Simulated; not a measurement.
# Monolayer GeH (chair type, a generated structure) with one adsorbed BH3 in a 2 × 2 cell: what a tunnelling microscope would see, part 2 of 4

Aim: relax monolayer GeH (chair type, a generated structure) with one adsorbed BH3 in a 2 × 2 cell, then simulate its STM images at several biases, and see how charge moves on adsorption.

DFT PBE+D3(BJ), scalar-relativistic, plane waves, PAW. Earlier steps stand in the parts before.

## (4) Relaxing the atoms

File input.yaml:

```yaml
crystal:
  lattice:
    - [8.0911196304, 0.0, 0.0]
    - [-4.0455598152, 7.007115145, 0.0]
    - [0.0, 0.0, 22.008009413]
  atoms:
    - { symbol: Ge, position: [0.1666666667, 0.3333333333, 0.5130562542] }
    - { symbol: Ge, position: [0.1666666667, 0.8333333333, 0.5130562542] }
    - { symbol: Ge, position: [0.6666666667, 0.3333333333, 0.5130562542] }
    - { symbol: Ge, position: [0.6666666667, 0.8333333333, 0.5130562542] }
    - { symbol: Ge, position: [0.3333333333, 0.1666666667, 0.4793719618] }
    - { symbol: Ge, position: [0.3333333333, 0.6666666667, 0.4793719618] }
    - { symbol: Ge, position: [0.8333333333, 0.1666666667, 0.4793719618] }
    - { symbol: Ge, position: [0.8333333333, 0.6666666667, 0.4793719618] }
    - { symbol: H, position: [0.1666666667, 0.3333333333, 0.5834861227] }
    - { symbol: H, position: [0.1666666667, 0.8333333333, 0.5834861227] }
    - { symbol: H, position: [0.6666666667, 0.3333333333, 0.5834861227] }
    - { symbol: H, position: [0.6666666667, 0.8333333333, 0.5834861227] }
    - { symbol: H, position: [0.3333333333, 0.1666666667, 0.4089420279] }
    - { symbol: H, position: [0.3333333333, 0.6666666667, 0.4089420279] }
    - { symbol: H, position: [0.8333333333, 0.1666666667, 0.4089420279] }
    - { symbol: H, position: [0.8333333333, 0.6666666667, 0.4089420279] }
    - { symbol: B, position: [0.3333333333, 0.6666666667, 0.5816686026] }
    - { symbol: H, position: [0.3060013303, 0.510107451, 0.5910579721] }
    - { symbol: H, position: [0.489892549, 0.7958938793, 0.5910579721] }
    - { symbol: H, position: [0.2041061207, 0.6939986697, 0.5910579721] }
basis:
  ecutwfc: 600.0
  fft_grid_basis: typed
kpoints:
  mp_grid: { grid: [6, 6, 1] }
hamiltonian:
  xc: pbe
  dispersion: d3bj
  pseudopotentials: { kind: paw }
scf:
  occupations: { method: gaussian, width: 0.05 }
output:
  forces: true
  eigenvalues: true
efield:
  axis: 3
  dipole_correction: true
  ramp_width: 0.04
relax:
  adjacent_minimum: "off"
  f_tol: 0.04
  max_steps: 40
```

Run with:

```bash
$ dft run input.yaml --threads 4 --pin off --max-ram 8847MiB --backend cpu --events-out ev --progress --plain --runs-dir out
```

Output:

```text
Warning: RAYON_NUM_THREADS=4 ignored (pool sized by the plan → 4); use --threads N
Engine: dft, aarch64-unknown-linux-gnu
Pseudopotentials: kind: paw
Pseudopotential: Ge, paw, valence charge 14, recommended cutoff 420 eV (normal), Ge.paw
Pseudopotential: H, paw, valence charge 1, recommended cutoff 420 eV (normal), H.paw
Pseudopotential: B, paw, valence charge 3, recommended cutoff 420 eV (normal), B.paw
Functional definition: PBE
  parameter kappa = 0.804
  parameter beta = 0.06672455060314922
  exchange = pbe_x(kappa = kappa, mu = beta*pi^2/3)
  correlation = pbe_c(beta = beta)
Crystal: 20 atoms, lattice volume = 1247.753 Å³
Basis set: ecut = 600 eV, 41577 PW (Γ), exchange–correlation on 144×144×360 points (8 copies of the dense FFT grid, shifted against one another)
Bands: 83, of which v1, the nominal top of the filled ones, is band 63 counted from 1 (62 counted from 0)
Symmetry: 3 space group operations
Space group: P3 (ITA 143), of the structure as read, at distance tolerance 1.1e-4 Å
k-points: 8 of 36 (time reversal used)
Non-local potential: Ge, projectors of the file, l = 0: 2, l = 1: 2, l = 2: 3, l = 3: 1
Non-local potential: H, projectors of the file, l = 0: 2, l = 1: 1
Non-local potential: B, projectors of the file, l = 0: 2, l = 1: 2, l = 2: 1
PAW form: soft (Blöchl's): semilocal exchange-correlation on the pseudo side does not see the compensation charge
PAW one-centre angular grid: Ge, 590 points (default); XC on 64 Gauss nodes
PAW one-centre angular grid: H, 110 points (default); XC on 64 Gauss nodes
PAW one-centre angular grid: B, 110 points (default); XC on 64 Gauss nodes
Initial density: superposition of atomic densities (neutral atoms: chi_scale 0, normalization atom), corrected by the library's trained network
Initial wavefunctions: pseudopotential atomic-orbital guess
Functional: x = pbe(κ = 0.804, μ = 0.2195149727645171), c = pbe(β = 0.06672455060314922)
SCF iter   1: F=—  HF=-34685.950873 eV  |F-HF|=—  |Δ(HF+E_count)|=         —  Δρ=3.39e-3  dr2=2.80e-1  ethr=1.77e-3  p=-0.025 e·Å  D=-3.63e-3 V/Å  ΔV_dip=0.08 eV  dr2_dipole=7.60e-3  V_vac-E_F(+/−)=4.97/4.89 eV  ⟨swp⟩=6.2  Hψ=2712  notcnv=0  defer=51
efield: sawtooth ramp at fractional position 0.9800 (placed from the atoms, in the widest stretch of the axis that holds none; the zero of the levels goes with the place), width 0.0400; the density the first Hamiltonian is built on has a dipole p = -0.025 e·Å; the dipole correction subtracts the counter field D = -3.63e-3 V/Å, which shifts the + side's vacuum level by +0.08 eV against the − side's; the planar-averaged density in the ramp window peaks in size at 5.0e-6 e/Å³
preconditioner: auto → Resta (q_TF=auto, 1.862 Å⁻¹)  ε∞=1.6  [insulator: Δε(μ)=0.391 eV  Ē_g=9.382 eV  σ=0.050 eV  W_gap=1.00  n_scr=138 (ndim 8)  ℏωp=7.1 eV  f_vac=0.747  D(μ)=0.00/eV (n_scr^D=0)  ε∞_Penn≈1.6  vacuum switching on, ρ_ref=6.4e-3 e/Å³]
SCF iter   2: F=—  HF=-34685.888495 eV  |F-HF|=—  |Δ(HF+E_count)|=   6.24e-2  Δρ=1.57e-3  dr2=7.69e-2  ethr=2.22e-4  p=-0.132 e·Å  D=-1.92e-2 V/Å  ΔV_dip=0.42 eV  dr2_dipole=1.09e-2  V_vac-E_F(+/−)=4.96/4.54 eV  ⟨swp⟩=3.2  Hψ=1012  notcnv=0  defer=113
SCF iter   3: F=—  HF=-34685.880312 eV  |F-HF|=—  |Δ(HF+E_count)|=   8.18e-3  Δρ=8.32e-4  dr2=2.42e-2  ethr=6.11e-5  p=-0.025 e·Å  D=-3.65e-3 V/Å  ΔV_dip=0.08 eV  dr2_dipole=3.40e-3  V_vac-E_F(+/−)=4.74/4.66 eV  ⟨swp⟩=3.2  Hψ=751  notcnv=0  defer=113
SCF iter   4: F=—  HF=-34685.877472 eV  |F-HF|=—  |Δ(HF+E_count)|=   2.84e-3  Δρ=3.58e-4  dr2=2.31e-3  ethr=1.92e-5  p=-0.057 e·Å  D=-8.28e-3 V/Å  ΔV_dip=0.18 eV  dr2_dipole=4.92e-5  V_vac-E_F(+/−)=4.74/4.56 eV  ⟨swp⟩=2.1  Hψ=707  notcnv=0  defer=113
SCF iter   5: F=—  HF=-34685.877876 eV  |F-HF|=—  |Δ(HF+E_count)|=   4.04e-4  Δρ=1.10e-4  dr2=1.97e-4  ethr=1.83e-6  p=-0.059 e·Å  D=-8.55e-3 V/Å  ΔV_dip=0.19 eV  dr2_dipole=4.71e-6  V_vac-E_F(+/−)=4.71/4.52 eV  ⟨swp⟩=2.0  Hψ=718  notcnv=0  defer=113
SCF iter   6: F=—  HF=-34685.878011 eV  |F-HF|=—  |Δ(HF+E_count)|=   1.34e-4  Δρ=2.70e-5  dr2=9.54e-6  ethr=1.56e-7  p=-0.060 e·Å  D=-8.69e-3 V/Å  ΔV_dip=0.19 eV  dr2_dipole=7.66e-8  V_vac-E_F(+/−)=4.70/4.51 eV  ⟨swp⟩=2.0  Hψ=735  notcnv=0  defer=113
SCF iter   7: F=-34685.878021 eV  HF=-34685.878020 eV  |F-HF|=4.61e-7  |Δ(HF+E_count)|=   9.21e-6  Δρ=6.37e-6  dr2=5.84e-7  ethr=7.57e-9  p=-0.060 e·Å  D=-8.73e-3 V/Å  ΔV_dip=0.19 eV  dr2_dipole=1.82e-10  V_vac-E_F(+/−)=4.69/4.50 eV  ⟨swp⟩=17.0  Hψ=3433  notcnv=0
SCF 1 converged in 7 iterations: F = -34685.878021 eV  dr2 = 5.84e-7
relax step   1: F+E_penalty+E_count = -34685.87802056 eV  Δ(F+E_penalty+E_count) = +0.000e0 eV  max|allowed force component| = 2.153e0 eV/Å  Δτ_max = 0.0000 Å  (7 SCF iters, dr2 threshold 4.00e-5 eV, accepted)
[... from here on, the SCF cycles and remarks between the steps are left out ...]
relax step   2: F+E_penalty+E_count = -34687.75078466 eV  Δ(F+E_penalty+E_count) = -1.873e0 eV  max|allowed force component| = 1.342e0 eV/Å  Δτ_max = 0.1951 Å  (6 SCF iters, dr2 threshold 1.00e-4 eV, accepted)
relax step   3: F+E_penalty+E_count = -34688.49806545 eV  Δ(F+E_penalty+E_count) = -7.473e-1 eV  max|allowed force component| = 7.758e-1 eV/Å  Δτ_max = 0.1947 Å  (6 SCF iters, dr2 threshold 1.00e-4 eV, accepted)
relax step   4: F+E_penalty+E_count = -34688.91842638 eV  Δ(F+E_penalty+E_count) = -4.204e-1 eV  max|allowed force component| = 4.923e-1 eV/Å  Δτ_max = 0.2000 Å  (6 SCF iters, dr2 threshold 1.00e-4 eV, accepted)
relax step   5: F+E_penalty+E_count = -34689.07728980 eV  Δ(F+E_penalty+E_count) = -1.589e-1 eV  max|allowed force component| = 9.437e-1 eV/Å  Δτ_max = 0.2000 Å  (6 SCF iters, dr2 threshold 8.10e-5 eV, accepted)
relax step   6: F+E_penalty+E_count = -34689.19566914 eV  Δ(F+E_penalty+E_count) = -1.184e-1 eV  max|allowed force component| = 1.609e-1 eV/Å  Δτ_max = 0.2000 Å  (6 SCF iters, dr2 threshold 1.00e-4 eV, accepted)
relax step   7: F+E_penalty+E_count = -34689.13724586 eV  Δ(F+E_penalty+E_count) = +5.842e-2 eV  max|allowed force component| = 5.500e-1 eV/Å  Δτ_max = 0.1962 Å  (9 SCF iters, dr2 threshold 1.62e-6 eV, rejected (line search))
relax step   8: F+E_penalty+E_count = -34689.22432179 eV  Δ(F+E_penalty+E_count) = -2.865e-2 eV  max|allowed force component| = 6.828e-2 eV/Å  Δτ_max = 0.0981 Å  (8 SCF iters, accepted)
relax step   9: F+E_penalty+E_count = -34689.23884957 eV  Δ(F+E_penalty+E_count) = -1.453e-2 eV  max|allowed force component| = 3.957e-2 eV/Å  Δτ_max = 0.0886 Å  (8 SCF iters, accepted)
relax step  10: F+E_penalty+E_count = -34689.26035142 eV  Δ(F+E_penalty+E_count) = -2.150e-2 eV  max|allowed force component| = 5.789e-2 eV/Å  Δτ_max = 0.1463 Å  (10 SCF iters, accepted)
relax step  11: F+E_penalty+E_count = -34689.28920604 eV  Δ(F+E_penalty+E_count) = -2.885e-2 eV  max|allowed force component| = 5.860e-2 eV/Å  Δτ_max = 0.1950 Å  (10 SCF iters, accepted)
relax step  12: F+E_penalty+E_count = -34689.30382084 eV  Δ(F+E_penalty+E_count) = -1.461e-2 eV  max|allowed force component| = 2.594e-1 eV/Å  Δτ_max = 0.1962 Å  (7 SCF iters, dr2 threshold 3.43e-6 eV, accepted)
relax step  13: F+E_penalty+E_count = -34689.30248281 eV  Δ(F+E_penalty+E_count) = +1.338e-3 eV  max|allowed force component| = 2.486e-1 eV/Å  Δτ_max = 0.1753 Å  (6 SCF iters, dr2 threshold 6.73e-5 eV, rejected (line search))
relax step  14: F+E_penalty+E_count = -34689.30506379 eV  Δ(F+E_penalty+E_count) = -1.243e-3 eV  max|allowed force component| = 1.789e-1 eV/Å  Δτ_max = 0.0858 Å  (10 SCF iters, accepted)
relax step  15: F+E_penalty+E_count = -34689.31639124 eV  Δ(F+E_penalty+E_count) = -1.133e-2 eV  max|allowed force component| = 7.333e-3 eV/Å  Δτ_max = 0.0623 Å  (5 SCF iters, dr2 threshold 1.52e-5 eV, accepted)
relax step  16: F+E_penalty+E_count = -34689.31639547 eV  Δ(F+E_penalty+E_count) = -4.234e-6 eV  max|allowed force component| = 7.166e-3 eV/Å  Δτ_max = 0.0000 Å  (7 SCF iters, accepted)
SCF converged after 7 iterations
Free energy (F): -34689.316395 eV
Harris-Foulkes:  -34689.316395 eV  (|F-HF|=4.37e-11)
Internal energy: -34689.316395 eV  (E = F + TS)
E sigma→0 (E₀):  -34689.316395 eV
Fermi energy:    -2.282574 eV
Dipole field:    D = 0.000340 V/Å  (p = 0.002345 e·Å, saw-weighted, corrected)
Work function:   Φ+ = 4.3621 eV   Φ− = 4.3696 eV
Levels:          The Fermi level and band energies are counted from a zero that moves with the ramp; work functions are not
--- Per-component energies (eV) ---
  E_band       = -2488.587665
  E_kinetic    = 1079.213242
  E_local      = -87383.403551  (includes V_loc(G=0)·N_el)
  E_nonlocal   = 3386.622346
  E_hartree    = 41815.291050
  E_xc         = -728.798347
  E_vxc        = -673.194018  (∫ρ·V_xc dr)
  E_paw        = -16251.482331  (= ΣΔE_a)
  E_vpaw       = -2528.418756  (= ΣTr[D̂ρ^β])
  E_aug_tail   = -0.000143  (compensation charges beyond the density's cutoff)
  E_efield     = 0.000000  (sawtooth field / dipole correction)
  E_vefield    = 0.011041  (∫n·V_field dr)
  E_ewald      = 23394.737579
  E_disp       = -1.496241  (pairwise vdW)
  E_smearing   = -0.000000  (= −TS)
  E_closure    = -0.000000  (closes the sum)
  Σ components = -34689.316395   (vs F -34689.316395, Δ=0.00e0)
--- Forces (eV/Å), atoms counted from 1 ---
  atom   1  Ge    -0.00035740    -0.00716623    -0.00409497
  atom   2  Ge    -0.00602743     0.00389263    -0.00409497
  atom   3  Ge     0.00000000    -0.00000000    -0.00147680
  atom   4  Ge     0.00638484     0.00327359    -0.00409497
  atom   5  Ge     0.00255264    -0.00037280     0.00235482
  atom   6  Ge     0.00000000     0.00000000    -0.00321219
  atom   7  Ge    -0.00095347     0.00239705     0.00235482
  atom   8  Ge    -0.00159917    -0.00202425     0.00235482
  atom   9  H      0.00146711     0.00390862     0.00125882
  atom  10  H      0.00265141    -0.00322487     0.00125882
  atom  11  H     -0.00000000    -0.00000000    -0.00128841
  atom  12  H     -0.00411852    -0.00068375     0.00125882
  atom  13  H     -0.00052445    -0.00002614     0.00209781
  atom  14  H      0.00000000     0.00000000    -0.00447563
  atom  15  H      0.00028486    -0.00044112     0.00209781
  atom  16  H      0.00023959     0.00046726     0.00209781
  atom  17  B      0.00000000    -0.00000000    -0.00130544
  atom  18  H     -0.00108728    -0.00315661     0.00230262
  atom  19  H      0.00327735     0.00063669     0.00230262
  atom  20  H     -0.00219007     0.00251992     0.00230262
  max |Σ_I F_I| component: 1.15e-6 eV/Å
--- Band table (eV; the first three rows and the last of 8) ---
  k-point 0: bands = ["-26.8589", "-26.8589", "-26.8572", "-26.8307", "-26.8307", "-26.8296", "-26.8264", "-26.8264", "-26.7795", "-26.7779", "-26.7779", "-26.7568", "-26.7568", "-26.7315", "-26.7305", "-26.7305", "-26.7257", "-26.6986", "-26.6986", "-26.6967", "-26.6794", "-26.6303", "-26.6303", "-26.6289", "-26.6240", "-26.6240", "-26.6220", "-26.5942", "-26.5934", "-26.5934", "-26.5831", "-26.5831", "-26.5773", "-26.5773", "-26.5768", "-26.5666", "-26.5666", "-26.5418", "-26.5418", "-26.5405", "-13.9539", "-12.1081", "-12.1002", "-12.1002", "-10.5231", "-10.5155", "-10.5155", "-10.4674", "-9.0167", "-6.5381", "-6.5381", "-6.4484", "-6.2932", "-6.2932", "-5.6137", "-5.5451", "-5.5451", "-5.2902", "-4.3288", "-4.3288", "-4.3282", "-2.8133", "-2.8133", "-1.7534", "-0.9433", "-0.8435", "-0.8435", "-0.8220", "0.9404", "0.9404", "0.9689", "1.2509", "1.3346", "1.3346", "1.6001", "1.9175", "1.9480", "1.9480", "2.3466", "2.4998", "3.4862", "3.5511", "3.5511"]
[... 3 lines left out ...]
--- Relaxed structure (16 steps of the walk, 14 accepted, 0 SCFs on fresh bases) ---
  F+E_penalty+E_count = -34689.31639547 eV   max|allowed force component| = 7.166e-3 eV/Å
  atoms:
    - { symbol: Ge, position: [0.16647746661031884, 0.33303710662219893, 0.4967444818685285] }
    - { symbol: Ge, position: [0.16655964001188028, 0.8335225333896811, 0.4967444818685285] }
    - { symbol: Ge, position: [0.6666666666666667, 0.33333333333333326, 0.49731239095763435] }
    - { symbol: Ge, position: [0.6669628933778009, 0.8334403599881196, 0.4967444818685285] }
    - { symbol: Ge, position: [0.3338279630428438, 0.1669684497256429, 0.4631609508276418] }
    - { symbol: Ge, position: [0.33333333333333337, 0.6666666666666666, 0.4632921415469578] }
    - { symbol: Ge, position: [0.8330315502743567, 0.16685951331720067, 0.4631609508276418] }
    - { symbol: Ge, position: [0.8331404866827992, 0.6661720369571562, 0.4631609508276418] }
    - { symbol: H, position: [0.16626167726955443, 0.33273367115866564, 0.5671426064699067] }
    - { symbol: H, position: [0.1664719938891112, 0.8337383227304452, 0.5671426064699068] }
    - { symbol: H, position: [0.6666666666666667, 0.33333333333333326, 0.5677130962315552] }
    - { symbol: H, position: [0.6672663288413344, 0.8335280061108886, 0.5671426064699068] }
    - { symbol: H, position: [0.3348562268957521, 0.1674581572985698, 0.3927161580893973] }
    - { symbol: H, position: [0.33333333333333337, 0.6666666666666666, 0.3928840057409079] }
    - { symbol: H, position: [0.8325418427014302, 0.16739806959718195, 0.3927161580893973] }
    - { symbol: H, position: [0.832601930402818, 0.6651437731042481, 0.3927161580893973] }
    - { symbol: B, position: [0.33333333333333337, 0.6666666666666666, 0.6532729283426364] }
    - { symbol: H, position: [0.42675132059782567, 0.5893345000607646, 0.6535002769046286] }
    - { symbol: H, position: [0.4106654999392352, 0.8374168205370605, 0.6535002769046286] }
    - { symbol: H, position: [0.16258317946293915, 0.5732486794021745, 0.6535002769046286] }
```

Wall time 12 min (4 threads of Arm Neoverse V1, shared host); peak memory 4.1 GiB.

Relaxation path:

```csv
step,E - E(step 1) (eV/cell),largest force component (eV/Å)
1,0.0000,2.1533
2,-1.8728,1.3419
3,-2.6200,0.7758
4,-3.0404,0.4923
5,-3.1993,0.9437
6,-3.3176,0.1609
7,-3.2592,0.5500
8,-3.3463,0.0683
9,-3.3608,0.0396
10,-3.3823,0.0579
11,-3.4112,0.0586
12,-3.4258,0.2594
13,-3.4245,0.2486
14,-3.4270,0.1789
15,-3.4384,0.0073
16,-3.4384,0.0072
```

Step 1 is the start. Steps 7, 13 were tried and not accepted.

This gives gap on the mesh 1.06 eV.

## (5) Densities by energy window

The windows are in eV from the zero of bias; a denser mesh resolves them.

File input.yaml:

```yaml
crystal:
  lattice:
    - [8.0911196304, 0.0, 0.0]
    - [-4.0455598152, 7.007115145, 0.0]
    - [0.0, 0.0, 22.008009413]
  atoms:
    - { symbol: Ge, position: [0.1664774666, 0.3330371066, 0.4967444819] }
    - { symbol: Ge, position: [0.16655964, 0.8335225334, 0.4967444819] }
    - { symbol: Ge, position: [0.6666666667, 0.3333333333, 0.497312391] }
    - { symbol: Ge, position: [0.6669628934, 0.83344036, 0.4967444819] }
    - { symbol: Ge, position: [0.333827963, 0.1669684497, 0.4631609508] }
    - { symbol: Ge, position: [0.3333333333, 0.6666666667, 0.4632921415] }
    - { symbol: Ge, position: [0.8330315503, 0.1668595133, 0.4631609508] }
    - { symbol: Ge, position: [0.8331404867, 0.666172037, 0.4631609508] }
    - { symbol: H, position: [0.1662616773, 0.3327336712, 0.5671426065] }
    - { symbol: H, position: [0.1664719939, 0.8337383227, 0.5671426065] }
    - { symbol: H, position: [0.6666666667, 0.3333333333, 0.5677130962] }
    - { symbol: H, position: [0.6672663288, 0.8335280061, 0.5671426065] }
    - { symbol: H, position: [0.3348562269, 0.1674581573, 0.3927161581] }
    - { symbol: H, position: [0.3333333333, 0.6666666667, 0.3928840057] }
    - { symbol: H, position: [0.8325418427, 0.1673980696, 0.3927161581] }
    - { symbol: H, position: [0.8326019304, 0.6651437731, 0.3927161581] }
    - { symbol: B, position: [0.3333333333, 0.6666666667, 0.6532729283] }
    - { symbol: H, position: [0.4267513206, 0.5893345001, 0.6535002769] }
    - { symbol: H, position: [0.4106654999, 0.8374168205, 0.6535002769] }
    - { symbol: H, position: [0.1625831795, 0.5732486794, 0.6535002769] }
basis:
  ecutwfc: 600.0
  fft_grid_basis: typed
kpoints:
  mp_grid: { grid: [9, 9, 1] }
hamiltonian:
  xc: pbe
  dispersion: d3bj
  pseudopotentials: { kind: paw }
scf:
  occupations: { method: gaussian, width: 0.05 }
output:
  forces: true
  eigenvalues: true
  band_densities:
    - { e_range: [-2.55, -1.75] }
    - { e_range: [-1.75, -1.15] }
    - { e_range: [-1.15, -0.8] }
    - { e_range: [-0.8, 0.0] }
    - { e_range: [0.0, 0.8] }
    - { e_range: [0.8, 1.15] }
    - { e_range: [1.15, 1.75] }
    - { e_range: [1.75, 2.35] }
  band_residual_tolerance: 1.0e-05
  write_potential: true
  elf: true
  write_density: true
  volumetric_format: npy
efield:
  axis: 3
  dipole_correction: true
  ramp_width: 0.04
checkpoint:
  read: start.run
  write: ck
  compress: false
  write_wavefunctions: false
  write_every: 100000
```

Run with:

```bash
$ dft run input.yaml --threads 4 --pin off --max-ram 8847MiB --backend cpu --events-out ev --progress --plain --runs-dir out
```

Output (excerpt; [...] marks lines left out):

```text
Warning: RAYON_NUM_THREADS=4 ignored (pool sized by the plan → 4); use --threads N
[...]
Pseudopotentials: kind: paw
Pseudopotential: Ge, paw, valence charge 14, recommended cutoff 420 eV (normal), Ge.paw
Pseudopotential: H, paw, valence charge 1, recommended cutoff 420 eV (normal), H.paw
Pseudopotential: B, paw, valence charge 3, recommended cutoff 420 eV (normal), B.paw
Functional definition: PBE
[...]
Crystal: 20 atoms, lattice volume = 1247.753 Å³
Basis set: ecut = 600 eV, 41577 PW (Γ), exchange–correlation on 144×144×360 points (8 copies of the dense FFT grid, shifted against one another)
[...]
WARN: The output density's exchange-correlation potential varies sharply where the density is thin. Do not read a vacuum level from v_tot or v_xc, or from such a field of the output density. On a cell that repeats whose density bears no net charge and no dipole along the vacuum's axis use [...]
  e_range: [-2.55, -1.75]                       3.925926             3.5e-9           0
  e_range: [-1.75, -1.15]                       1.481481             3.2e-9           0
  e_range: [-1.15, -0.8]                        0.592593             2.3e-9           0
  e_range: [-0.8, 0]                            0.493827             3.4e-9           0
  e_range: [0, 0.8]                             0.024691             1.3e-6           0
  e_range: [0.8, 1.15]                          0.148148             1.4e-6           0
  e_range: [1.15, 1.75]                         3.555556             3.3e-6           0
  e_range: [1.75, 2.35]                         2.518519             2.8e-6           0
```

Run time: 91 s. Hardware: 4 threads of Arm Neoverse V1, shared host; peak memory 4.8 GiB.

This gives gap on the mesh 1.06 eV.

band_densities.tsv:

```
# window	n_electrons	max_residual_ev	n_cut_levels
# fermi_ev = -2.282934
# range_zeros_ev = -2.282934
# range_zeros_ev: from where a range's energies are measured, in spin up and in spin down where the run solves two channels
e_range_-2.55_-1.75	3.925926	3.511e-9	0
e_range_-1.75_-1.15	1.481481	3.182e-9	0
e_range_-1.15_-0.8	0.592593	2.258e-9	0
e_range_-0.8_0	0.493827	3.365e-9	0
e_range_0_0.8	0.024691	1.266e-6	0
e_range_0.8_1.15	0.148148	1.389e-6	0
e_range_1.15_1.75	3.555556	3.262e-6	0
e_range_1.75_2.35	2.518519	2.828e-6	0
```

[end of part 2 of 4]
